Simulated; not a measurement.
# SiC5: what a guessed cell relaxes into

The task: take a trial cell of SiC5 to zero force and stress.

Computed with an electronic-structure code (DFT PBE, scalar-relativistic, plane waves, PAW, unless a step's input says otherwise).

## Step 1: The system as given

The structure is tetragonal, space group I4/mmm (No. 139). Conventional cell: a = 6.345 Å, b = 6.345 Å, c = 7.258 Å, α = 90.00°, β = 90.00°, γ = 90.00°. Si (site symmetry 4/mmm) has 8 C at 2.89 Å as nearest neighbours. C (site symmetry 2/m) has 2 Si at 2.89 Å and 6 C at 2.89 to 3.17 Å as nearest neighbours. C (site symmetry 4/mmm) has 8 C at 2.89 Å as nearest neighbours.

Structure file:

```
CELL_PARAMETERS angstrom
-3.17230 3.17230 3.62924
3.17230 -3.17230 3.62924
3.17230 3.17230 -3.62924
ATOMIC_POSITIONS crystal
Si 0.50000 0.50000 0.00000
C 0.50000 0.50000 0.50000
C 0.00000 0.00000 0.50000
C 0.50000 0.00000 0.00000
C 0.00000 0.50000 0.00000
C 0.00000 0.00000 0.00000
```

The cell is invented: random cell by space group and Wyckoff sites (I4/mmm, No. 139). Lengths come from tabulated atomic sizes and are only a guess.

## Step 2: Probe: one point on a coarse mesh

Input file input.yaml:

```yaml
crystal:
  lattice:
    - [-3.17229687, 3.17229687, 3.62923835]
    - [3.17229687, -3.17229687, 3.62923835]
    - [3.17229687, 3.17229687, -3.62923835]
  atoms:
    - { symbol: Si, position: [0.5, 0.5, 0.0] }
    - { symbol: C, position: [0.5, 0.5, 0.5] }
    - { symbol: C, position: [0.0, 0.0, 0.5] }
    - { symbol: C, position: [0.5, 0.0, 0.0] }
    - { symbol: C, position: [0.0, 0.5, 0.0] }
    - { symbol: C, position: [0.0, 0.0, 0.0] }
basis:
  ecutwfc: 420
kpoints:
  mp_grid: { grid: [4, 4, 4] }
hamiltonian:
  xc: pbe
scf:
  occupations: { method: gaussian, width: 0.1 }
  lower_state_search: "off"
output:
  forces: true
  stress: true
  eigenvalues: true
```

Command:

```
$ dft run input.yaml --threads 1 --pin off --max-ram 2560MiB --backend cpu --events-out ev --progress --plain --runs-dir out
```

Log (excerpt; [...] marks lines left out):

```text
[...]
SCF converged after 6 iterations
Free energy (F): -1857.100602 eV
[...]
E sigma→0 (E₀):  -1857.077343 eV
Entropy (-TS):   -0.046518 eV (-7.753 meV/atom)
Fermi energy:    -0.288857 eV
[...]
--- Forces (eV/Å), atoms counted from 1 ---
  atom   1  Si    -0.00000000     0.00000000     0.00000000
  atom   2  C      0.00000000     0.00000000     0.00000000
  atom   3  C      0.00000000     0.00000000     0.00000000
  atom   4  C      0.00000000    -0.00000000    -0.00000000
  atom   5  C     -0.00000000    -0.00000000     0.00000000
  atom   6  C     -0.00000000     0.00000000     0.00000000
[...]
--- Stress (GPa, compression-positive) ---
      -18.064470       0.000000       0.000000
        0.000000     -18.064470       0.000000
        0.000000       0.000000     -17.733998
  P = ⅓ Tr σ = -17.9543 GPa (-179.543 kbar)
--- Band table (eV; the first three rows and the last of 13) ---
  k-point 0: bands = ["-10.3932", "-8.3222", "-8.3222", "-7.9082", "-7.7035", "-4.7871", "-3.2723", "-2.2777", "-2.2777", "-1.8456", "-1.8456", "-1.1438", "-0.6665", "0.9076", "0.9076", "1.0082", "1.5483", "1.7070"]
[...]
```

Run time: 3 s. Hardware: 1 thread of Intel Xeon at 2.70GHz, shared host; peak memory 0.38 GiB.

From the probe: pressure -18.0 GPa, largest force 0.00 eV/Å, gap on this mesh none (metal). A cheap, loose relaxation comes first.

## Step 3: Spin check on a coarse mesh

Input file input.yaml:

```yaml
crystal:
  lattice:
    - [-3.17229687, 3.17229687, 3.62923835]
    - [3.17229687, -3.17229687, 3.62923835]
    - [3.17229687, 3.17229687, -3.62923835]
  atoms:
    - { symbol: Si, position: [0.5, 0.5, 0.0] }
    - { symbol: C, position: [0.5, 0.5, 0.5], spin: 1.0 }
    - { symbol: C, position: [0.0, 0.0, 0.5], spin: 1.0 }
    - { symbol: C, position: [0.5, 0.0, 0.0], spin: 1.0 }
    - { symbol: C, position: [0.0, 0.5, 0.0], spin: 1.0 }
    - { symbol: C, position: [0.0, 0.0, 0.0], spin: 1.0 }
basis:
  ecutwfc: 420
kpoints:
  mp_grid: { grid: [4, 4, 4] }
hamiltonian:
  xc: pbe
scf:
  occupations: { method: gaussian, width: 0.1 }
  lower_state_search: "off"
output:
  forces: true
  stress: true
  eigenvalues: true
  populations: true
magnetization:
  spin_polarized: true
```

Command:

```
$ dft run input.yaml --threads 1 --pin off --max-ram 2560MiB --backend cpu --events-out ev --progress --plain --runs-dir out
```

Log (excerpt; [...] marks lines left out):

```text
[...]
SCF converged after 20 iterations
Magnetization: 2.4942 μB (13.2471 up, 10.7529 down)
Absolute magnetization: 2.9156 μB (∫|ρ↑−ρ↓|, with the PAW one-centre terms)
Spin contamination: 0.1297 ħ² per cell (⟨S²⟩ above its minimum at these occupations)
[...]
--- Löwdin populations: 6 sites ---
  site symbol       q [e]    m [muB]
     0     Si      3.4702    -0.0316
     1      C      4.1059     0.6768
     2      C      4.1059     0.6768
     3      C      4.1059     0.6768
     4      C      4.1059     0.6768
     5      C      4.0428    -0.1899
  spilling = 0.002647 (of n_electrons = 24.000000)
```

Wall time 13 s (1 thread of Intel Xeon at 2.70GHz, shared host); peak memory 0.43 GiB.

Site by site:

| atom | moment in the atom's sphere (μB) | Löwdin electrons |
| --- | --- | --- |
| Si1 | 0.00 | 3.47 |
| C2 | 0.56 | 4.11 |
| C3 | 0.56 | 4.11 |
| C4 | 0.56 | 4.11 |
| C5 | 0.56 | 4.11 |
| C6 | -0.16 | 4.04 |

The same cell is solved with trial moments on C. The largest site moment that stays is 0.56 μB and the cell's total 2.49 μB. 

(Part 1 of 3 ends here.)
